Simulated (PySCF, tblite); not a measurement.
# C6H9FGeS: geometry, infrared bands and NMR shifts

What infrared bands and NMR shifts should C6H9FGeS (`F[C@@H]([CH2][GeH3])c1cccs1`) show?

Computed with tblite 0.8.0 and PySCF 2.14.0, with density-fitted response routines of our own, on a single molecule in the gas phase. Atoms are numbered from 0 throughout.

### 1 The starting structure

18 atoms, charge 0, multiplicity 1; geometry from: force field or distance geometry start.

Bonds of the start (Å): F0–C1 1.39, C1–C2 1.53, C2–Ge3 1.96, C1–C4 1.50, C4–C5 1.38, C5–C6 1.41, C6–C7 1.39, C7–S8 1.68, S8–C4 1.68, C1–H9 1.10, C2–H10 1.11, C2–H11 1.11, Ge3–H12 1.53, Ge3–H13 1.56, Ge3–H14 1.56, C5–H15 1.09, C6–H16 1.09, C7–H17 1.07.

### 2 Optimising the geometry with GFN2-xTB

What the job is given:

```
{"job": {"kind": "relax", "xc": "GFN2-xTB", "basis": "xTB"}, "charge": 0, "multiplicity": 1}
F     -0.395600    -1.600500    -1.174100
C     -0.479000    -0.258500    -0.819400
C     -1.363100    -0.104800     0.420200
Ge    -3.199200    -0.647500     0.004300
C      0.902400     0.246900    -0.511100
C      1.889700    -0.424800     0.183700
C      3.057400     0.339400     0.360200
C      2.985600     1.614500    -0.181300
S      1.467800     1.787100    -0.889000
H     -0.904900     0.310700    -1.655300
H     -1.397100     0.961500     0.733100
H     -0.993300    -0.722700     1.258500
H     -3.755900     0.207900    -1.141100
H     -3.202300    -2.150100    -0.401300
H     -4.087400    -0.450500     1.271400
H      1.777800    -1.429100     0.580400
H      3.930500    -0.026500     0.891200
H      3.757800     2.353300    -0.155300
```

The run is started by

```bash
$ OMP_NUM_THREADS=1 python probes_run.py task.json out
```

One launch serves the whole session: the jobs run in the order shown.

The log of the run:

```text
step      E/eV     max force
  0    -742.92843    2.512
  1    -743.10203    0.789
  2    -743.15883    0.508
  3    -743.18629    0.442
  4    -743.20095    0.287
  5    -743.20634    0.204
  6    -743.21050    0.176
  7    -743.21547    0.192
  8    -743.21905    0.176
  9    -743.22109    0.128
 10    -743.22241    0.084
 11    -743.22349    0.072
 12    -743.22427    0.061
 13    -743.22480    0.053
 14    -743.22522    0.059
 15    -743.22566    0.052
 16    -743.22619    0.061
 17    -743.22681    0.074
 18    -743.22746    0.069
 19    -743.22806    0.069
 20    -743.22861    0.058
 21    -743.22914    0.058
 22    -743.22964    0.049
 23    -743.23009    0.056
 24    -743.23047    0.051
 25    -743.23083    0.050
 26    -743.23123    0.049
 27    -743.23170    0.044
 28    -743.23216    0.047
 29    -743.23250    0.041
 30    -743.23279    0.039
 31    -743.23315    0.044
 32    -743.23373    0.069
 33    -743.23458    0.089
 34    -743.23566    0.097
 35    -743.23681    0.101
 36    -743.23798    0.089
 37    -743.23923    0.072
 38    -743.24056    0.078
 39    -743.24169    0.079
 40    -743.24255    0.075
 41    -743.24320    0.064
 42    -743.24370    0.061
 43    -743.24405    0.040
 44    -743.24430    0.041
 45    -743.24453    0.041
 46    -743.24483    0.050
 47    -743.24522    0.051
 48    -743.24567    0.045
 49    -743.24615    0.048
 50    -743.24669    0.059
 51    -743.24729    0.070
 52    -743.24786    0.055
 53    -743.24831    0.048
 54    -743.24868    0.043
 55    -743.24905    0.047
 56    -743.24944    0.052
 57    -743.24980    0.046
 58    -743.25017    0.054
 59    -743.25056    0.046
 60    -743.25090    0.043
 61    -743.25119    0.044
 62    -743.25151    0.049
 63    -743.25186    0.056
 64    -743.25228    0.070
 65    -743.25272    0.055
 66    -743.25313    0.053
 67    -743.25354    0.057
 68    -743.25405    0.065
 69    -743.25471    0.082
 70    -743.25543    0.069
 71    -743.25612    0.062
 72    -743.25678    0.068
 73    -743.25745    0.073
 74    -743.25794    0.086
 75    -743.25839    0.056
 76    -743.25871    0.036
 77    -743.25908    0.052
 78    -743.25936    0.062
 79    -743.25979    0.052
 80    -743.26008    0.035
 81    -743.26031    0.034
 82    -743.26049    0.028
 83    -743.26064    0.024
 84    -743.26073    0.020
 85    -743.26080    0.019
 86    -743.26086    0.021
 87    -743.26092    0.021
 88    -743.26098    0.017
 89    -743.26101    0.011
 90    -743.26103    0.011
 91    -743.26104    0.009
```

Step by step: (not every step is listed)

```tsv
step	energy from step 0 (eV)	largest force (eV/Å)
0	0.0000	2.5117
1	-0.1736	0.7893
2	-0.2304	0.5079
3	-0.2579	0.4425
4	-0.2725	0.2868
5	-0.2779	0.2042
6	-0.2821	0.1761
7	-0.2870	0.1915
8	-0.2906	0.1759
15	-0.2972	0.0520
22	-0.3012	0.0491
29	-0.3041	0.0412
36	-0.3095	0.0889
43	-0.3156	0.0399
50	-0.3183	0.0592
57	-0.3214	0.0459
64	-0.3238	0.0704
71	-0.3277	0.0623
78	-0.3309	0.0624
85	-0.3324	0.0188
86	-0.3324	0.0210
87	-0.3325	0.0215
88	-0.3325	0.0172
89	-0.3326	0.0108
90	-0.3326	0.0108
91	-0.3326	0.0090
```

Distances of close pairs at the start and the end, largest changes first:

```tsv
bond	before (Å)	after (Å)	change (Å)
Ge3–H13	1.556	1.487	-0.069
Ge3–H14	1.560	1.497	-0.063
C4–S8	1.684	1.731	+0.047
Ge3–H12	1.534	1.493	-0.041
C7–S8	1.684	1.720	+0.036
C6–C7	1.387	1.356	-0.031
C2–H10	1.112	1.089	-0.023
C4–C5	1.382	1.361	-0.021
```

The next job starts from the end point, and lists it.

### 3 Harmonic vibrations with GFN2-xTB

What the job is given:

```
{"job": {"kind": "ir", "xc": "GFN2-xTB", "basis": "xTB"}, "charge": 0, "multiplicity": 1}
F     -0.640902    -1.227949    -1.291163
C     -0.534114     0.065442    -0.774904
C     -1.446194     0.137801     0.440545
Ge    -3.085463    -0.895131     0.038967
C      0.891098     0.359702    -0.458777
C      1.805753    -0.460870     0.125609
C      3.059020     0.163446     0.315143
C      3.072661     1.447957    -0.118665
S      1.559101     1.923529    -0.782621
H     -0.899765     0.723999    -1.571639
H     -1.657444     1.180008     0.675768
H     -0.940640    -0.298426     1.303529
H     -3.607074    -0.520883    -1.308562
H     -2.818899    -2.358086     0.069113
H     -4.143409    -0.582967     1.051296
H      1.592698    -1.479475     0.396281
H      3.906934    -0.326408     0.758654
H      3.877879     2.154630    -0.093560
```

The log of the run:

```text
mode    cm-1     km/mol
  1      22.5      1.28
  2      47.8      0.97
  3      82.9      0.51
  4     137.0      2.24
  5     165.2      2.67
  6     191.9      0.94
  7     244.8      1.34
  8     329.0      9.71
  9     446.8     23.71
 10     471.2     21.76
 11     484.4     40.39
 12     522.3     19.48
 13     553.5      7.87
 14     570.2      4.60
 15     656.1     60.55
 16     732.7     11.88
 17     744.2     17.28
 18     760.7     48.14
 19     772.3    396.85
 20     820.2     74.84
 21     822.5     15.98
 22     847.9     30.84
 23     851.8      0.35
 24     857.7    107.30
 25     864.5     68.59
 26     913.7     84.97
 27    1039.6     33.28
 28    1056.6      0.96
 29    1074.6      1.22
 30    1113.1      4.89
 31    1150.1      9.36
 32    1183.3     10.82
 33    1197.8     24.89
 34    1280.8     10.62
 35    1300.4     13.21
 36    1345.9      3.44
 37    1452.8      1.51
 38    1470.1     17.96
 39    1568.3      3.08
 40    2003.0    167.95
 41    2082.0    438.62
 42    2120.7    370.54
 43    2917.6     22.57
 44    2969.7     29.68
 45    2993.1     19.67
 46    3129.9     11.20
 47    3138.9     14.99
 48    3166.9      6.05
```

Hardware: 1 thread of Arm Neoverse V1, shared host.

Which atoms move in the most intense modes:

```tsv
cm⁻¹	km/mol	atoms
772	396.9	H12 34 %, H13 31 %, H14 30 %
820	74.8	C1 19 %, H11 12 %
858	107.3	H12 49 %, H13 28 %, H14 18 %
864	68.6	H14 38 %, H13 36 %, H12 14 %
914	85.0	C1 36 %, F0 27 %, H10 18 %
2003	167.9	H14 59 %, H12 28 %, H13 13 %
2082	438.6	H12 57 %, H14 37 %
2121	370.5	H13 82 %, H12 13 %
```

### 4 Nuclear shieldings: PBE0/pcSseg-1

Settings changed since step 3:

```diff
@@ -1,2 +1,2 @@
-{"job": {"kind": "ir", "xc": "GFN2-xTB", "basis": "xTB"}, "charge": 0, "multiplicity": 1}
+{"job": {"kind": "nmr", "xc": "PBE0", "basis": "pcSseg-1"}, "charge": 0, "multiplicity": 1}
 F     -0.640902    -1.227949    -1.291163
```

Level: GIAO PBE0/pcSseg-1 NMR shielding, non-relativistic, gas phase.

The log of the run:

```text
coarse grid: 72360 points
cycle   1  E = -2807.9177897255  dE =  7.295e-01  |g| = 9.923e-01  |ddm| = 4.236e+00
cycle   2  E = -2807.8406234401  dE =  7.717e-02  |g| = 1.140e+00  |ddm| = 1.361e+00
cycle   3  E = -2808.0071017346  dE = -1.665e-01  |g| = 1.966e-01  |ddm| = 9.947e-01
cycle   4  E = -2808.0145070164  dE = -7.405e-03  |g| = 8.130e-02  |ddm| = 2.705e-01
cycle   5  E = -2808.0158588730  dE = -1.352e-03  |g| = 1.674e-02  |ddm| = 8.555e-02
cycle   6  E = -2808.0159157456  dE = -5.687e-05  |g| = 5.775e-03  |ddm| = 1.931e-02
cycle   7  E = -2808.0159224888  dE = -6.743e-06  |g| = 1.907e-03  |ddm| = 7.078e-03
final grid: 151984 points
cycle   8  E = -2808.0159348144  dE =  2.251e-06  |g| = 3.481e-03  |ddm| = 5.604e-03
cycle   9  E = -2808.0159258257  dE =  8.989e-06  |g| = 6.721e-03  |ddm| = 1.027e-02
cycle  10  E = -2808.0159380429  dE = -1.222e-05  |g| = 3.275e-04  |ddm| = 6.900e-03
cycle  11  E = -2808.0159380689  dE = -2.601e-08  |g| = 5.429e-05  |ddm| = 3.243e-04
cycle  12  E = -2808.0159380697  dE = -7.794e-10  |g| = 1.272e-05  |ddm| = 7.810e-05
converged SCF energy = -2808.0159380697

GIAO shielding tensors (ppm)
atom      isotropic    diamagn.    paramagn.     s11        s22        s33       span
  0 F      348.097     476.614    -128.518    270.408    380.774    393.108    122.700
  1 C       93.972     241.063    -147.092     61.715     83.235    136.965     75.250
  2 C      158.136     251.708     -93.573    135.052    149.905    189.450     54.397
  3 Ge    1579.310    2753.143   -1173.832   1516.019   1555.439   1666.473    150.454
  4 C       30.287     262.744    -232.457    -43.301     14.190    119.974    163.275
  5 C       59.203     248.382    -189.179    -19.884     39.807    157.686    177.570
  6 C       54.505     254.587    -200.082    -27.268     40.452    150.332    177.600
  7 C       55.223     263.586    -208.362    -33.895     55.893    143.672    177.567
  8 S      280.161    1057.312    -777.151    134.748    318.050    387.685    252.936
  9 H       26.109      31.063      -4.954     21.819     25.900     30.607      8.787
 10 H       30.184      30.789      -0.605     24.425     30.562     35.566     11.141
 11 H       29.934      32.180      -2.246     25.135     30.607     34.061      8.926
 12 H       28.111      28.221      -0.110     21.370     23.589     39.374     18.004
 13 H       27.966      28.546      -0.580     20.577     23.894     39.428     18.851
 14 H       28.232      27.729       0.503     21.553     22.484     40.659     19.106
 15 H       24.257      32.641      -8.384     20.473     23.624     28.675      8.203
 16 H       24.450      29.863      -5.413     21.177     24.823     27.349      6.172
 17 H       24.631      30.333      -5.702     21.516     24.532     27.845      6.329
```

Run time: 64 s. Hardware: 1 thread of Arm Neoverse V1, shared host; peak memory 0.97 GiB.

The references, computed at this level on geometries of the same kind, shield at (ppm): 1H TMS 31.72, 13C TMS 186.9, 19F CFCl3 170.9, 33S CS2 504, 73Ge GeMe4 1331. Their shielding less the atom's gives the shift. The references are single molecules in the gas phase, so shifts against H2O, NH3, PH3, H3PO4 or CFCl3 are not on the usual liquid scales and can be off by tens of ppm. Atoms listed in one row are averaged.

```tsv
atoms	environment	σ (ppm)	δ (ppm)
C4	substituted aromatic carbon next to the ring sulfur	30.3	156.6
C6	aromatic CH	54.5	132.4
C7	aromatic CH next to the ring sulfur	55.2	131.7
C5	aromatic CH	59.2	127.7
C1	sp3 CH bonded to F, on an aromatic ring	94.0	93.0
C2	sp3 CH2 bonded to Ge	158.1	28.8
H15	hydrogen on an aromatic CH	24.26	7.46
H16	hydrogen on an aromatic CH	24.45	7.27
H17	hydrogen on an aromatic CH next to the ring sulfur	24.63	7.09
H9	hydrogen on an sp3 CH bonded to F, on an aromatic ring	26.11	5.61
H12, H13, H14	hydrogen on a germanium bonded to C	28.10	3.61
H11	hydrogen on an sp3 CH2 bonded to Ge	29.93	1.78
H10	hydrogen on an sp3 CH2 bonded to Ge	30.18	1.53
F0	fluorine on an sp3 carbon	348.1	-177.2
Ge3	germanium bonded to C, 3 H	1579	-248
S8	aromatic ring sulfur	280	224
```

Charges from the same density, by scheme (e):

```tsv
atoms	Mulliken	IAO	Hirshfeld	ESP fit
F0	-0.34	-0.33	-0.10	-0.27
C1	0.31	0.18	0.06	0.38
C2	-0.48	-0.51	-0.16	-0.33
Ge3	0.27	0.49	0.29	0.27
C4	-0.45	-0.17	-0.04	-0.26
C5	0.02	-0.18	-0.07	0.04
C6	-0.04	-0.18	-0.07	-0.36
C7	-0.27	-0.32	-0.08	-0.15
S8	0.30	0.33	0.11	0.03
```

Mayer bond orders: F0–C1 0.85, C1–C2 0.99, C2–Ge3 0.90, C1–C4 1.03, C4–C5 1.54, C5–C6 1.27, C6–C7 1.58, C7–S8 1.16, S8–C4 1.16.

Ring of atoms C4, C5, C6, C7, S8: NICS(0) -12.6, NICS(1) -11.2, NICS(1)zz -26.2 ppm (means of both faces).

### 5 Summary of results

```
                                                              quantity                                         value
                             strongest single infrared mode (GFN2-xTB)                         2082 cm⁻¹, 439 km/mol
                                          zero-point energy (GFN2-xTB)                                 78.2 kcal/mol
                                13C shifts against TMS (PBE0/pcSseg-1)    156.6, 132.4, 131.7, 127.7, 93.0, 28.8 ppm
1H shifts against TMS (PBE0/pcSseg-1, means over atoms taken as alike)  7.46, 7.27, 7.09, 5.61, 3.61, 1.78, 1.53 ppm
                              19F shifts against CFCl3 (PBE0/pcSseg-1)                                    -177.2 ppm
                             73Ge shifts against GeMe4 (PBE0/pcSseg-1)                                      -248 ppm
                                33S shifts against CS2 (PBE0/pcSseg-1)                                       224 ppm
```

**Reading.** Relaxing lowered the energy by 0.333 eV in 91 steps; the close pair that moved most is Ge3–H13, from 1.556 to 1.487 Å. All 48 modes are real, so the xTB geometry is a minimum. The strongest single mode, at 2082 cm⁻¹, moves mainly H12 and H14. GFN2-xTB is a fitted tight-binding method: band positions and strengths are rough. Its intensities can rank the bands wrongly. At PBE0/pcSseg-1: The widest tensor belongs to S8: span 253 ppm, with a paramagnetic part of -777 ppm. NICS(1)zz of -26 ppm above the planar ring from C4 marks a diatropic (aromatic) ring current. Spin-orbit coupling is left out, which matters for shieldings and couplings at and beside the heavy atoms.
